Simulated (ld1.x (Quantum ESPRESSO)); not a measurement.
# Pseudopotential generation for Ba: TM, PBE, part 2 of 2

Do these settings give a usable potential? It is generated, then checked for transferability, scattering, ghosts and hardness.

ld1.x (Quantum ESPRESSO) 7.5; PBE, scalar-relativistic. The steps go on from the part before.

**3. Configuration tests**

Input file Ba.test.in:

```
 &input
   title='Ba', zed=56., rel=1, dft='PBE', iswitch=2,
   config='[Xe] 5d0 6s2 6p0'
 /
 &test
   file_pseudo='Ba.UPF', nconf=8,
   configts(1)='5d0 6s2 6p0',
   configts(2)='5d0 6s1 6p0',
   configts(3)='5d0 6s1.5 6p0',
   configts(4)='5d0 6s1 6p1',
   configts(5)='5d1 6s0 6p0',
   configts(6)='5d0 6s0 6p1',
   configts(7)='5d0 6s0 6p2',
   configts(8)='5d0.5 6s1.5 6p0'
 /
```

Started as:

```console
$ ld1.x < Ba.test.in > Ba.test.out
```

Ba.test.out, the pseudopotential blocks, each with the warnings that came before it:

```text
     ---------------------- Testing the pseudopotential ----------------------

     Ba
     scalar relativistic calculation

     atomic number is 56.00   valence charge is  2.00
     dft =PBE   lsd =0 sic =0 latt =0  beta=0.20 tr2=1.0E-14
     mesh =1251 r(mesh) =  99.44933 xmin = -7.00 dx = 0.01250

     n l     nl             e AE (Ry)        e PS (Ry)    De AE-PS (Ry)
     3 2     5D   1( 0.00)       -0.14835       -0.14835        0.00000
     1 0     6S   1( 2.00)       -0.23738       -0.23738        0.00000
     2 1     6P   1( 0.00)       -0.09137       -0.09137       -0.00000

     eps = 3.2E-16  iter =  4

     Etot =  -16271.136493 Ry,   -8135.568246 Ha, -221380.089881 eV
     Etotps =    -1.096400 Ry,      -0.548200 Ha,     -14.917280 eV

     Ekin =       0.247075 Ry,       0.123537 Ha,       3.361624 eV
     Encl =      -1.999529 Ry,      -0.999765 Ha,     -27.204984 eV
     Ehrt =       0.750934 Ry,       0.375467 Ha,      10.216973 eV
     Ecxc =      -0.445360 Ry,      -0.222680 Ha,      -6.059427 eV
     Epseu=       0.350481 Ry,       0.175240 Ha,       4.768535 eV

     ---------------------- End of pseudopotential test ----------------------

     ---------------------- Testing the pseudopotential ----------------------

     Ba
     scalar relativistic calculation

     atomic number is 56.00   valence charge is  2.00
     dft =PBE   lsd =0 sic =0 latt =0  beta=0.20 tr2=1.0E-14
     mesh =1251 r(mesh) =  99.44933 xmin = -7.00 dx = 0.01250

     n l     nl             e AE (Ry)        e PS (Ry)    De AE-PS (Ry)
     3 2     5D   1( 0.00)       -0.51980       -0.50577       -0.01403  !
     1 0     6S   1( 1.00)       -0.55743       -0.55509       -0.00234
     2 1     6P   1( 0.00)       -0.36654       -0.38855        0.02201  !

     eps = 3.6E-15  iter = 59

     Etot =  -16270.742401 Ry,   -8135.371201 Ha, -221374.727994 eV
     Etotps =    -0.702353 Ry,      -0.351177 Ha,      -9.556000 eV
     dEtot_ae =       0.394091 Ry
     dEtot_ps =       0.394047 Ry,   Delta E=       0.000045 Ry

     Ekin =       0.164290 Ry,       0.082145 Ha,       2.235280 eV
     Encl =      -1.081304 Ry,      -0.540652 Ha,     -14.711893 eV
     Ehrt =       0.204860 Ry,       0.102430 Ha,       2.787269 eV
     Ecxc =      -0.200219 Ry,      -0.100109 Ha,      -2.724113 eV
     Epseu=       0.210019 Ry,       0.105010 Ha,       2.857456 eV

     ---------------------- End of pseudopotential test ----------------------

     ---------------------- Testing the pseudopotential ----------------------

     Ba
     scalar relativistic calculation

     atomic number is 56.00   valence charge is  2.00
     dft =PBE   lsd =0 sic =0 latt =0  beta=0.20 tr2=1.0E-14
     mesh =1251 r(mesh) =  99.44933 xmin = -7.00 dx = 0.01250

     n l     nl             e AE (Ry)        e PS (Ry)    De AE-PS (Ry)
     3 2     5D   1( 0.00)       -0.32586       -0.32153       -0.00433
     1 0     6S   1( 1.50)       -0.39253       -0.39293        0.00039
     2 1     6P   1( 0.00)       -0.22389       -0.22702        0.00314

     eps = 2.1E-16  iter = 17

     Etot =  -16270.979487 Ry,   -8135.489744 Ha, -221377.953717 eV
     Etotps =    -0.939254 Ry,      -0.469627 Ha,     -12.779202 eV
     dEtot_ae =       0.157005 Ry
     dEtot_ps =       0.157146 Ry,   Delta E=      -0.000141 Ry

     Ekin =       0.215301 Ry,       0.107651 Ha,       2.929322 eV
     Encl =      -1.566002 Ry,      -0.783001 Ha,     -21.306536 eV
     Ehrt =       0.443350 Ry,       0.221675 Ha,       6.032079 eV
     Ecxc =      -0.323578 Ry,      -0.161789 Ha,      -4.402509 eV
     Epseu=       0.291675 Ry,       0.145838 Ha,       3.968442 eV

     ---------------------- End of pseudopotential test ----------------------

     Warning: convergence not achieved
     ---------------------- Testing the pseudopotential ----------------------

     Ba
     scalar relativistic calculation

     atomic number is 56.00   valence charge is  2.00
     dft =PBE   lsd =0 sic =0 latt =0  beta=0.20 tr2=1.0E-14
     mesh =1251 r(mesh) =  99.44933 xmin = -7.00 dx = 0.01250

     n l     nl             e AE (Ry)        e PS (Ry)    De AE-PS (Ry)
     3 2     5D   1( 0.00)       -0.20816       -0.12098       -0.08718  !
     1 0     6S   1( 1.00)       -0.27994       -0.22321       -0.05673  !
     2 1     6P   1( 1.00)       -0.12773       -0.11629       -0.01144  !

     eps = 5.9E-11  iter =201

     Etot =  -16270.987348 Ry,   -8135.493674 Ha, -221378.060664 eV
     Etotps =    -0.984661 Ry,      -0.492330 Ha,     -13.396991 eV
     dEtot_ae =       0.149145 Ry
     dEtot_ps =       0.111739 Ry,   Delta E=       0.037406 Ry

     Ekin =       1.339662 Ry,       0.669831 Ha,      18.227027 eV
     Encl =      -2.890964 Ry,      -1.445482 Ha,     -39.333567 eV
     Ehrt =       0.780556 Ry,       0.390278 Ha,      10.620007 eV
     Ecxc =      -0.474340 Ry,      -0.237170 Ha,      -6.453726 eV
     Epseu=       0.260425 Ry,       0.130213 Ha,       3.543269 eV

     ---------------------- End of pseudopotential test ----------------------

     Warning: n=1, l=0 expected 0 nodes, found 1
     ---------------------- Testing the pseudopotential ----------------------

     Ba
     scalar relativistic calculation

     atomic number is 56.00   valence charge is  2.00
     dft =PBE   lsd =0 sic =0 latt =0  beta=0.20 tr2=1.0E-14
     mesh =1251 r(mesh) =  99.44933 xmin = -7.00 dx = 0.01250

     n l     nl             e AE (Ry)        e PS (Ry)    De AE-PS (Ry)
     3 2     5D   1( 1.00)       -0.43498       -0.46201        0.02703  !
     1 0     6S   1( 0.00)       -0.49762       -0.49762        0.00000
     2 1     6P   1( 0.00)       -0.32008       -0.33321        0.01312  !

     eps = 4.5E-16  iter = 12

     Etot =  -16270.692287 Ry,   -8135.346143 Ha, -221374.046153 eV
     Etotps =    -0.686705 Ry,      -0.343353 Ha,      -9.343101 eV
     dEtot_ae =       0.444206 Ry
     dEtot_ps =       0.409695 Ry,   Delta E=       0.034511 Ry

     Ekin =       1.406743 Ry,       0.703372 Ha,      19.139715 eV
     Encl =      -2.006117 Ry,      -1.003058 Ha,     -27.294606 eV
     Ehrt =       0.304427 Ry,       0.152213 Ha,       4.141936 eV
     Ecxc =      -0.282578 Ry,      -0.141289 Ha,      -3.844673 eV
     Epseu=      -0.109180 Ry,      -0.054590 Ha,      -1.485473 eV

     ---------------------- End of pseudopotential test ----------------------

     BEWARE! Errors in PS-KS equations
     Warning: n=2, l=1 expected 0 nodes, found 1
     ---------------------- Testing the pseudopotential ----------------------

     Ba
     scalar relativistic calculation

     atomic number is 56.00   valence charge is  2.00
     dft =PBE   lsd =0 sic =0 latt =0  beta=0.20 tr2=1.0E-14
     mesh =1251 r(mesh) =  99.44933 xmin = -7.00 dx = 0.01250

     n l     nl             e AE (Ry)        e PS (Ry)    De AE-PS (Ry)
     3 2     5D   1( 0.00)       -0.57754       -0.70902        0.13148  !
     1 0     6S   1( 0.00)       -0.60009       -0.60009        0.00000
     2 1     6P   1( 1.00)       -0.40920       -0.40920        0.00000

     eps = 9.1E-31  iter =  3

     Etot =  -16270.551345 Ry,   -8135.275673 Ha, -221372.128542 eV
     Etotps =    -0.409197 Ry,      -0.204598 Ha,      -5.567404 eV
     dEtot_ae =       0.585148 Ry
     dEtot_ps =       0.687203 Ry,   Delta E=      -0.102056 Ry

     Ekin =      -0.409197 Ry,      -0.204598 Ha,      -5.567404 eV
     Encl =       0.000000 Ry,       0.000000 Ha,       0.000000 eV
     Ehrt =       0.000000 Ry,       0.000000 Ha,       0.000000 eV
     Ecxc =       0.000000 Ry,       0.000000 Ha,       0.000000 eV

     ---------------------- End of pseudopotential test ----------------------

     BEWARE! Errors in PS-KS equations
     Warning: n=3, l=2 expected 0 nodes, found 1
     ---------------------- Testing the pseudopotential ----------------------

     Ba
     scalar relativistic calculation

     atomic number is 56.00   valence charge is  2.00
     dft =PBE   lsd =0 sic =0 latt =0  beta=0.20 tr2=1.0E-14
     mesh =1251 r(mesh) =  99.44933 xmin = -7.00 dx = 0.01250

     n l     nl             e AE (Ry)        e PS (Ry)    De AE-PS (Ry)
     3 2     5D   1( 0.00)       -0.26249       -0.26249        0.00000
     1 0     6S   1( 0.00)       -0.31598       -0.31598        0.00000
     2 1     6P   1( 2.00)       -0.15757       -0.15757        0.00000

     eps = 3.0E-31  iter =  3

     Etot =  -16270.832147 Ry,   -8135.416073 Ha, -221375.949044 eV
     Etotps =    -0.315131 Ry,      -0.157565 Ha,      -4.287573 eV
     dEtot_ae =       0.304346 Ry
     dEtot_ps =       0.781269 Ry,   Delta E=      -0.476923 Ry

     Ekin =      -0.315131 Ry,      -0.157565 Ha,      -4.287573 eV
     Encl =       0.000000 Ry,       0.000000 Ha,       0.000000 eV
     Ehrt =       0.000000 Ry,       0.000000 Ha,       0.000000 eV
     Ecxc =       0.000000 Ry,       0.000000 Ha,       0.000000 eV

     ---------------------- End of pseudopotential test ----------------------

     ---------------------- Testing the pseudopotential ----------------------

     Ba
     scalar relativistic calculation

     atomic number is 56.00   valence charge is  2.00
     dft =PBE   lsd =0 sic =0 latt =0  beta=0.20 tr2=1.0E-14
     mesh =1251 r(mesh) =  99.44933 xmin = -7.00 dx = 0.01250

     n l     nl             e AE (Ry)        e PS (Ry)    De AE-PS (Ry)
     3 2     5D   1( 0.50)       -0.12135       -0.14319        0.02184  !
     1 0     6S   1( 1.50)       -0.21974       -0.21818       -0.00156
     2 1     6P   1( 0.00)       -0.08168       -0.08098       -0.00070

     eps = 9.4E-15  iter = 28

     Etot =  -16271.089625 Ry,   -8135.544812 Ha, -221379.452209 eV
     Etotps =    -1.057574 Ry,      -0.528787 Ha,     -14.389025 eV
     dEtot_ae =       0.046868 Ry
     dEtot_ps =       0.038826 Ry,   Delta E=       0.008042 Ry

     Ekin =       0.755185 Ry,       0.377593 Ha,      10.274821 eV
     Encl =      -2.342221 Ry,      -1.171110 Ha,     -31.867539 eV
     Ehrt =       0.791867 Ry,       0.395933 Ha,      10.773895 eV
     Ecxc =      -0.456154 Ry,      -0.228077 Ha,      -6.206290 eV
     Epseu=       0.193749 Ry,       0.096874 Ha,       2.636089 eV

     ---------------------- End of pseudopotential test ----------------------
```

2 tests gave no usable energy difference (5d0 6s0 6p1; 5d0 6s0 6p2).

Excitation and ionisation energies from 5d0 6s2 6p0, with the error of the potential. A star marks tests that logged a warning.

```tsv
valence configuration	charge	ΔE all-electron (eV)	error AE − PS (meV)
5d0 6s1 6p0	+1	5.362	+0.6
5d0 6s1.5 6p0	+0.5	2.136	-1.9
5d0 6s1 6p1 *	0	2.029	+509
5d1 6s0 6p0 *	+1	6.044	+470
5d0.5 6s1.5 6p0	0	0.638	+109
```

**4. Scattering by logarithmic derivatives**

Taken from the files of the generation run. The phase is arctan(r·u′/u) with u = r·R, unwrapped, with energies in Ry. A pole is an energy at which the radial function vanishes at the test radius. The pseudo phase is shifted by a multiple of π to meet the all-electron one at the reference energy. Levels narrower than the energy grid can be missing from the poles. The last column is the largest difference on the grid between −1 and +1 Ry.

| channel | radius (bohr) | reference (Ry) | poles AE | poles PS | window around the reference with phases within 0.05 rad (Ry) | largest difference near zero (rad) |
| --- | --- | --- | --- | --- | --- | --- |
| s | 4.18 | -0.24 | 0.74, 4.48 | -0.65, 0.73, 3.24 | -0.6 to 1.5 | 3.112 |
| p | 4.18 | -0.09 | -1.35, 1.42 | 0.09, 2.41 | -1.1 to 0.0 | 2.931 |
| d | 4.18 | -0.15 | 0.14, 2.71 | 0.14, 2.73 | below 4.5 | 0.006 |

Phases (rad) along the scan:

```tsv
E (Ry)	s AE	s PS	d AE	d PS
-2.00	1.381	4.515	1.395	1.395
-1.52	1.338	4.473	1.366	1.366
-1.04	1.257	4.386	1.313	1.313
-0.56	0.993	1.032	1.157	1.157
-0.08	-0.817	-0.813	-1.183	-1.183
0.40	-1.459	-1.457	-1.729	-1.728
0.88	-1.602	-1.608	-2.057	-2.051
1.36	-1.700	-1.734	-3.878	-3.846
1.84	-1.858	-2.184	-4.517	-4.511
2.32	-2.684	-4.397	-4.653	-4.650
2.80	-4.340	-4.635	-4.724	-4.721
3.28	-4.567	-4.718	-4.785	-4.781
3.76	-4.647	-4.785	-4.869	-4.863
4.24	-4.694	-4.886	-5.102	-5.085
4.72	-4.729	-5.326	-7.010	-6.986
```

**5. Cutoff and ghost test in a Bessel basis**

This step uses the generator's waves and projectors in a separate script. Basis: spherical Bessel functions vanishing at 20 bohr, q² up to the cutoff; potential fixed at the reference.

All-electron valence levels (Ry): 6s -0.2374, 6p -0.0914, 5d -0.1484. The lowest levels of each channel (Ry) by cutoff; the last column sums, over occupied levels, occupation times the distance from the level at 400 Ry. A positive value at high cutoff is not a bound level.

```tsv
cutoff (Ry)	s #1	s #2	p #1	d #1	f #1	Σ f·Δε (mRy)
6	-0.6046	-0.2371	-0.0808	-0.1274	0.0821	0.6
8	-0.6448	-0.2373	-0.0823	-0.1454	0.0821	0.1
10	-0.6458	-0.2373	-0.0848	-0.1479	0.0821	0.1
400	-0.6466	-0.2374	-0.0913	-0.1484	0.0821	0.0
```

The sum stays within 10 mRy from 6 Ry or less and within 1 mRy from 6 Ry or less. The sum leaves out empty levels, which can need more. Ghost test: ghost state, bound below the all-electron valence or empty levels of the same l: s at -8.8 eV.

**6. Results**

What follows sums up all 2 parts.

| quantity | value |
| --- | --- |
| cutoffs for 10 and 1 mRy, occupied levels | 6 Ry or less and 6 Ry or less |
| bound ghosts | s at -8.80 eV |
| largest test error (AE − PS) | +509 meV, for 5d0 6s1 6p1 (one of 4 tests with a warning) (2 tests unsolved) |
| largest phase difference near zero energy, channels read | 3.112 rad |

In words: It has a bound ghost (s), a state that the atom doesn't have, and that rules the file out. The worst unpolarised test, 5d0 6s1 6p1, is off by 509 meV on 2.0 eV; by total energies transferability rates as poor. Of the tests 2 gave no usable energy difference, which is a warning in itself. The potential is soft on the atom at that tolerance: the looser tolerance needs 6 Ry or less. That counts occupied waves only; other projectors can need more. A step near π is an extra or missing state, not a misfit of shape. The pseudo curves have poles with no partner nearby in the atom's: s at -0.65 Ry, p at 0.09 Ry. At positive energy that is a spurious or a displaced resonance. These are tests on the free atom; a crystal test is still owed.

Cost: the calculation behind this took 2 s (wall time) on one thread of Arm Neoverse V1. The machine was shared, so the time is rough.
